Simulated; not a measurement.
# Ir4Rh: further runs on a relaxed guess, part 2 of 2

Aim: for this structure of Ir4Rh, see whether it has a gap, which orbitals make up the states near it and how charge is shared, tighten the relaxation and test it by its phonons.

DFT PBE, scalar-relativistic, plane waves, PAW.

### 4 Force constants and dispersion

Input file input.yaml:

```yaml
crystal:
  lattice:
    - [6.8636462947, -2.3783025569, 0.0]
    - [6.8636462947, 2.3783025569, 0.0]
    - [0.0, 0.0, 4.4396408296]
  atoms:
    - { symbol: Ir, position: [0.8652812215, 0.534246343, 0.25] }
    - { symbol: Ir, position: [0.0668898745, 0.7334002012, 0.25] }
    - { symbol: Ir, position: [0.2665997988, 0.9331101255, 0.25] }
    - { symbol: Ir, position: [0.465753657, 0.1347187785, 0.25] }
    - { symbol: Ir, position: [0.1347187785, 0.465753657, 0.75] }
    - { symbol: Ir, position: [0.534246343, 0.8652812215, 0.75] }
    - { symbol: Ir, position: [0.7334002012, 0.0668898745, 0.75] }
    - { symbol: Ir, position: [0.9331101255, 0.2665997988, 0.75] }
    - { symbol: Rh, position: [0.6677630052, 0.3322369948, 0.25] }
    - { symbol: Rh, position: [0.3322369948, 0.6677630052, 0.75] }
basis:
  ecutwfc: 420
kpoints:
  mp_grid: { grid: [8, 8, 8] }
hamiltonian:
  xc: pbe
scf:
  occupations: { method: fermi_dirac, width: 0.15 }
output:
  eigenvalues: true
phonons:
  method: dfpt
  eigenvectors: true
  qmesh: [2, 2, 2]
  temperatures: { t_max: 1000, t_step: 100 }
  qpath:
    path:
      - [[0.0, 0.0, 0.0], [0.5, 0.5, 0.0], [0.2800168, 0.7199832, 0.0]]
      - [[-0.2800168, 0.2800168, 0.0], [0.0, 0.0, 0.0], [0.0, 0.0, 0.5], [-0.2800168, 0.2800168, 0.5]]
      - [[0.2800168, 0.7199832, 0.5], [0.5, 0.5, 0.5], [0.5, 0.5, 0.0]]
      - [[0.0, 0.0, 0.0], [0.0, 0.5, 0.0], [0.0, 0.5, 0.5], [0.0, 0.0, 0.5], [0.5, 0.5, 0.5]]
    npoints: 8
```

Command:

```
$ dft run input.yaml --threads 4 --pin off --max-ram 8192MiB --backend cpu --events-out ev --progress --plain --runs-dir out
```

The log of the run:

```text
Warning: phonons: the dynamical matrix that this run interpolates holds no multipole term above the dipole-dipole one, and a site of this crystal is no centre of inversion, so its interpolated transverse optical and acoustic branches and sound speeds can stay off near Gamma, and the density of states and the thermodynamics with them. What a run solves at a wave vector of phonons.qpoints, Gamma apart, where the deck admits one, is free of this, and under fd what a larger phonons.supercell samples
Warning: RAYON_NUM_THREADS=4 ignored (pool sized by the plan → 4); use --threads N
band count auto-derived: 103 (N_el = 170.0; filled up to band 85; 102 by the electrons, moments and atoms)
Engine: dft, aarch64-unknown-linux-gnu
Pseudopotentials: kind: paw
Pseudopotential: Ir, paw, valence charge 17, recommended cutoff 420 eV (normal), Ir.paw
Pseudopotential: Rh, paw, valence charge 17, recommended cutoff 420 eV (normal), Rh.paw
Functional definition: PBE
  parameter kappa = 0.804
  parameter beta = 0.06672455060314922
  exchange = pbe_x(kappa = kappa, mu = beta*pi^2/3)
  correlation = pbe_c(beta = beta)
Crystal: 10 atoms, lattice volume = 144.944 Å³
Basis set: ecut = 420 eV, 2819 PW (Γ), exchange–correlation on 100×100×60 points (8 copies of the dense FFT grid, shifted against one another)
Bands: 103, of which v1, the nominal top of the filled ones, is band 85 counted from 1 (84 counted from 0)
Symmetry: 8 space group operations
k-points: 105 of 512
Non-local potential: Ir, projectors of the file, l = 0: 3, l = 1: 2, l = 2: 2, l = 3: 1
Non-local potential: Rh, projectors of the file, l = 0: 3, l = 1: 2, l = 2: 2, l = 3: 1
PAW form: soft (Blöchl's): semilocal exchange-correlation on the pseudo side does not see the compensation charge
PAW one-centre angular grid: Ir, 590 points (default); XC on 64 Gauss nodes
PAW one-centre angular grid: Rh, 590 points (default); XC on 64 Gauss nodes
Initial density: superposition of atomic densities (neutral atoms: chi_scale 0, normalization atom), corrected by the library's trained network
Initial wavefunctions: pseudopotential atomic-orbital guess
Functional: x = pbe(κ = 0.804, μ = 0.2195149727645171), c = pbe(β = 0.06672455060314922)
SCF iter   1: F=—  HF=-108288.193820 eV  |F-HF|=—  |Δ(HF+E_count)|=         —  Δρ=8.32e-3  dr2=7.81e-2  ethr=1.77e-3  ⟨swp⟩=5.1  Hψ=34287  notcnv=0  defer=113
preconditioner: auto → Kerker (q_TF=auto, 2.802 Å⁻¹)  [metal: Δε(μ)=0.002 eV  Ē_g=6.911 eV  σ=0.150 eV  W_gap=0.00  n_scr=50 (ndim 8)  ℏωp=29.3 eV  f_vac=0.000  D(μ)=13.07/eV (n_scr^D=162)]
SCF iter   2: F=—  HF=-108288.211114 eV  |F-HF|=—  |Δ(HF+E_count)|=   1.73e-2  Δρ=4.81e-3  dr2=2.73e-2  ethr=4.59e-5  ⟨swp⟩=1.9  Hψ=14514  notcnv=0  defer=114
SCF iter   3: F=—  HF=-108288.217488 eV  |F-HF|=—  |Δ(HF+E_count)|=   6.37e-3  Δρ=4.93e-4  dr2=6.64e-4  ethr=1.60e-5  ⟨swp⟩=2.1  Hψ=15420  notcnv=0  defer=114
SCF iter   4: F=—  HF=-108288.217502 eV  |F-HF|=—  |Δ(HF+E_count)|=   1.44e-5  Δρ=1.09e-4  dr2=5.82e-5  ethr=3.90e-7  ⟨swp⟩=1.9  Hψ=14597  notcnv=0  defer=114
SCF iter   5: F=—  HF=-108288.217490 eV  |F-HF|=—  |Δ(HF+E_count)|=   1.20e-5  Δρ=4.60e-5  dr2=1.09e-5  ethr=3.43e-8  ⟨swp⟩=2.1  Hψ=15915  notcnv=0  defer=114
SCF iter   6: F=—  HF=-108288.217780 eV  |F-HF|=—  |Δ(HF+E_count)|=   2.89e-4  Δρ=1.19e-5  dr2=2.42e-7  ethr=6.43e-9  ⟨swp⟩=1.0  Hψ=10651  notcnv=0  defer=114
SCF iter   7: F=—  HF=-108288.217780 eV  |F-HF|=—  |Δ(HF+E_count)|=   2.10e-8  Δρ=2.69e-6  dr2=1.44e-8  ethr=1.42e-10  ⟨swp⟩=2.0  Hψ=15140  notcnv=0  defer=114
SCF iter   8: F=—  HF=-108288.217780 eV  |F-HF|=—  |Δ(HF+E_count)|=  2.18e-10  Δρ=7.97e-7  dr2=6.11e-10  ethr=8.48e-12  ⟨swp⟩=2.5  Hψ=16277  notcnv=0  defer=114
SCF iter   9: F=—  HF=-108288.217780 eV  |F-HF|=—  |Δ(HF+E_count)|=  1.46e-11  Δρ=1.92e-7  dr2=5.74e-11  ethr=1.00e-12  ⟨swp⟩=1.0  Hψ=10648  notcnv=0  defer=114
SCF iter  10: F=-108288.217780 eV  HF=-108288.217780 eV  |F-HF|=2.91e-11  |Δ(HF+E_count)|=    0.00e0  Δρ=1.01e-7  dr2=5.74e-12  ethr=1.00e-12  ⟨swp⟩=8.6  Hψ=46031  notcnv=0
SCF 1 converged in 10 iterations: F = -108288.217780 eV  dr2 = 5.74e-12
Initial density: read from a saved state, or passed on in memory by an earlier SCF of this step, an earlier step, the calling program or the single point that the run made first
[... 2 lines left out ...]
eigensolver tolerance schedule: the retry pair's looser diagonalisation over-reported the residual by 291452.40 of it (diagonalisation noise at an unbounded share of the residual, at the tolerance the schedule requests for it); recorded, not acted on — ethr = c·dr2/N_el stays at c = 1.0e-1
preconditioner: auto → Kerker (q_TF=auto, 2.802 Å⁻¹)  [metal: Δε(μ)=0.003 eV  Ē_g=6.908 eV  σ=0.150 eV  W_gap=0.00  n_scr=50 (ndim 8)  ℏωp=29.3 eV  f_vac=0.000  D(μ)=13.11/eV (n_scr^D=162)]
[... 1 line left out ...]
SCF iter   3: F=—  HF=-108288.217780 eV  |F-HF|=—  |Δ(HF+E_count)|=  2.91e-11  Δρ=1.76e-7  dr2=3.11e-11  ethr=1.00e-12  ⟨swp⟩=1.0  Hψ=10815  notcnv=0
iter 4 did not close the SCF: its close was put off for the readings that it lacked (scf_convergence_deferred on its scf_iter line)
SCF iter   4: F=-108288.217780 eV  HF=-108288.217780 eV  |F-HF|=2.91e-11  |Δ(HF+E_count)|=  1.46e-11  Δρ=3.27e-8  dr2=1.35e-12  ethr=1.00e-12  ⟨swp⟩=1.0  Hψ=10815  notcnv=0
iter 5 did not close the SCF: its close was put off for the readings that it lacked (scf_convergence_deferred on its scf_iter line)
SCF iter   5: F=-108288.217780 eV  HF=-108288.217780 eV  |F-HF|=4.37e-11  |Δ(HF+E_count)|=  1.46e-11  Δρ=3.05e-8  dr2=1.16e-12  ethr=1.00e-12  ⟨swp⟩=1.0  Hψ=10815  notcnv=0
iter 6 did not close the SCF: its close was put off for the readings that it lacked (scf_convergence_deferred on its scf_iter line)
SCF iter   6: F=-108288.217780 eV  HF=-108288.217780 eV  |F-HF|=2.91e-11  |Δ(HF+E_count)|=    0.00e0  Δρ=1.91e-8  dr2=3.75e-13  ethr=1.00e-12  ⟨swp⟩=1.0  Hψ=10815  notcnv=0
iter 7 did not close the SCF: its close was put off for the readings that it lacked (scf_convergence_deferred on its scf_iter line)
SCF iter   7: F=-108288.217780 eV  HF=-108288.217780 eV  |F-HF|=0.00e0  |Δ(HF+E_count)|=    0.00e0  Δρ=1.10e-8  dr2=1.25e-13  ethr=1.00e-12  ⟨swp⟩=1.0  Hψ=10815  notcnv=0
SCF iter   8: F=-108288.217780 eV  HF=-108288.217780 eV  |F-HF|=2.91e-11  |Δ(HF+E_count)|=  1.46e-11  Δρ=4.46e-9  dr2=2.13e-14  ethr=1.00e-12  ⟨swp⟩=1.0  Hψ=22050  notcnv=0
SCF 2 converged in 8 iterations: F = -108288.217780 eV  dr2 = 2.13e-14
phonons: the bands overlap, so this run is a metal and interpolates without the dipole-dipole term. If the crystal is really an insulator or semiconductor, its LO-TO splitting is missing
NSCF: frozen V_eff on 105 k-points
WARN: eigensolver did not converge (k=23): 1 band(s) unlocked after 20 sweeps at ethr=3.07e-12 eV (storage-precision floor; scheduled 1.00e-12 eV) (lowest unlocked band 102, counted from 0; max residual 7.64e-6 eV among the unlocked bands, 7.64e-6 eV over every band; other slots of this pass that fall short are told together in one closing line; warning suppressed until the next SCF loop or pass starts)
WARN: eigensolver did not converge in 3 slots of this pass, the one above among them; of largest residual over every band (k=82): 1 band(s) unlocked (lowest unlocked band 102, counted from 0; max residual 3.45e-5 eV among the unlocked bands, 3.45e-5 eV over every band); of lowest unlocked band (k=23): band 102
NSCF: frozen V_eff on 170 k-points
DFPT response loops at q = (0, 0, 0) (fractional): preconditioner auto → Kerker (q_TF=auto, 2.802 Å⁻¹) (partly filled bands, converged f_vac=0.000); β = 1.00, the filter's whole step (`scf.mixing.beta` (0.50) is not read by the response loops under this deck's `scf.mixing.preconditioner`; to damp them name `kerker` or `kerker_dos`, under which they read `scf.mixing.beta`, and type it under 1.00, their step now; both keys bind the ground state too); Broyden in place of MSR1
NSCF: frozen V_eff on 340 k-points
DFPT response loops at q = (0, 0, -0.5) (fractional): mixed as the last ones told, above
NSCF: frozen V_eff on 340 k-points
DFPT response loops at q = (0, -0.5, 0) (fractional): mixed as the last ones told, above
```

Run time: 62 min. Hardware: 4 threads of Arm Neoverse V1, shared host.

It was stopped at the time limit.

### 5 Zone-centre modes

Changes to input.yaml since step 4:

```diff
@@ -29,10 +29 @@
   eigenvectors: true
-  qmesh: [2, 2, 2]
-  temperatures: { t_max: 1000, t_step: 100 }
-  qpath:
-    path:
-      - [[0.0, 0.0, 0.0], [0.5, 0.5, 0.0], [0.2800168, 0.7199832, 0.0]]
-      - [[-0.2800168, 0.2800168, 0.0], [0.0, 0.0, 0.0], [0.0, 0.0, 0.5], [-0.2800168, 0.2800168, 0.5]]
-      - [[0.2800168, 0.7199832, 0.5], [0.5, 0.5, 0.5], [0.5, 0.5, 0.0]]
-      - [[0.0, 0.0, 0.0], [0.0, 0.5, 0.0], [0.0, 0.5, 0.5], [0.0, 0.0, 0.5], [0.5, 0.5, 0.5]]
-    npoints: 8
```

Command:

```
$ dft run input.yaml --threads 4 --pin off --max-ram 8192MiB --backend cpu --events-out ev --progress --plain --runs-dir out
```

The log of the run:

```text
Warning: RAYON_NUM_THREADS=4 ignored (pool sized by the plan → 4); use --threads N
band count auto-derived: 103 (N_el = 170.0; filled up to band 85; 102 by the electrons, moments and atoms)
zone centre: on kpoints.mp_grid the ground state, and the responses unless they are solved on pairs of k-points, stand on 170 of the mesh's 512 k-points, reduced under 2 symmetry operations, with k and −k counted as one. Each operation leaves every solved displacement unchanged or reverses it
[... 9 set-up lines as earlier in the session ...]
Crystal: 10 atoms, lattice volume = 144.944 Å³
Basis set: ecut = 420 eV, 2819 PW (Γ), exchange–correlation on 100×100×60 points (8 copies of the dense FFT grid, shifted against one another)
Bands: 103, of which v1, the nominal top of the filled ones, is band 85 counted from 1 (84 counted from 0)
[... 1 set-up line as earlier in the session ...]
k-points: 170 of 512 (irreducible under 2 space group operations, time reversal used)
[... 8 set-up lines as earlier in the session ...]
SCF iter   1: F=—  HF=-108288.193717 eV  |F-HF|=—  |Δ(HF+E_count)|=         —  Δρ=8.32e-3  dr2=7.80e-2  ethr=1.77e-3  ⟨swp⟩=5.1  Hψ=55433  notcnv=0  defer=178
preconditioner: auto → Kerker (q_TF=auto, 2.802 Å⁻¹)  [metal: Δε(μ)=0.002 eV  Ē_g=6.911 eV  σ=0.150 eV  W_gap=0.00  n_scr=50 (ndim 8)  ℏωp=29.3 eV  f_vac=0.000  D(μ)=13.07/eV (n_scr^D=162)]
SCF iter   2: F=—  HF=-108288.211116 eV  |F-HF|=—  |Δ(HF+E_count)|=   1.74e-2  Δρ=4.81e-3  dr2=2.73e-2  ethr=4.59e-5  ⟨swp⟩=2.0  Hψ=23687  notcnv=0  defer=179
SCF iter   3: F=—  HF=-108288.217493 eV  |F-HF|=—  |Δ(HF+E_count)|=   6.38e-3  Δρ=4.95e-4  dr2=6.67e-4  ethr=1.60e-5  ⟨swp⟩=2.1  Hψ=24992  notcnv=0  defer=179
SCF iter   4: F=—  HF=-108288.217502 eV  |F-HF|=—  |Δ(HF+E_count)|=   8.24e-6  Δρ=1.09e-4  dr2=5.95e-5  ethr=3.92e-7  ⟨swp⟩=1.9  Hψ=23204  notcnv=0  defer=179
SCF iter   5: F=—  HF=-108288.217495 eV  |F-HF|=—  |Δ(HF+E_count)|=   6.67e-6  Δρ=4.61e-5  dr2=1.10e-5  ethr=3.50e-8  ⟨swp⟩=2.0  Hψ=25598  notcnv=0  defer=179
SCF iter   6: F=—  HF=-108288.217780 eV  |F-HF|=—  |Δ(HF+E_count)|=   2.85e-4  Δρ=1.20e-5  dr2=2.50e-7  ethr=6.49e-9  ⟨swp⟩=1.0  Hψ=17261  notcnv=0  defer=179
SCF iter   7: F=—  HF=-108288.217780 eV  |F-HF|=—  |Δ(HF+E_count)|=   2.07e-8  Δρ=2.69e-6  dr2=1.45e-8  ethr=1.47e-10  ⟨swp⟩=2.1  Hψ=24546  notcnv=0  defer=179
SCF iter   8: F=—  HF=-108288.217780 eV  |F-HF|=—  |Δ(HF+E_count)|=  1.89e-10  Δρ=7.88e-7  dr2=6.10e-10  ethr=8.51e-12  ⟨swp⟩=2.5  Hψ=26404  notcnv=0  defer=179
SCF iter   9: F=—  HF=-108288.217780 eV  |F-HF|=—  |Δ(HF+E_count)|=  1.46e-11  Δρ=1.87e-7  dr2=5.57e-11  ethr=1.00e-12  ⟨swp⟩=1.0  Hψ=17256  notcnv=0  defer=179
SCF iter  10: F=-108288.217780 eV  HF=-108288.217780 eV  |F-HF|=2.91e-11  |Δ(HF+E_count)|=    0.00e0  Δρ=9.85e-8  dr2=5.56e-12  ethr=1.00e-12  ⟨swp⟩=8.4  Hψ=74301  notcnv=0
SCF 1 converged in 10 iterations: F = -108288.217780 eV  dr2 = 5.56e-12
DFPT response loops at Γ: preconditioner auto → Kerker (q_TF=auto, 2.802 Å⁻¹) (partly filled bands, converged f_vac=0.000); β = 1.00, the filter's whole step (`scf.mixing.beta` (0.50) is not read by the response loops under this deck's `scf.mixing.preconditioner`; to damp them name `kerker` or `kerker_dos`, under which they read `scf.mixing.beta`, and type it under 1.00, their step now; both keys bind the ground state too); Broyden in place of MSR1
the response loops of the zone centre start from zero, take more passes and end by a threshold: the memory limit or budget leaves too little room for the subspace of the ground state's own states beside the solves, or none could be made (phonons.method)
```

Run time: 21 min. Hardware: 4 threads of Arm Neoverse V1, shared host.

Time ran out before the run ended; nothing from it is used below.

### 6 Summary of results

What follows sums up all 2 parts.

```
                 quantity                          value
                      gap                   none (metal)
states at the Fermi level          12.09 per eV per cell
            Bader charges  Ir -0.04 to -0.01, Rh +0.10 e
```

There is no gap at this level. Of the projected weight within 0.25 eV of the Fermi level, the largest part is Ir 5d (74 %). Bader charges go up to 0.1 e. These runs have no spin-orbit coupling; with Ir it would split and shift bands.
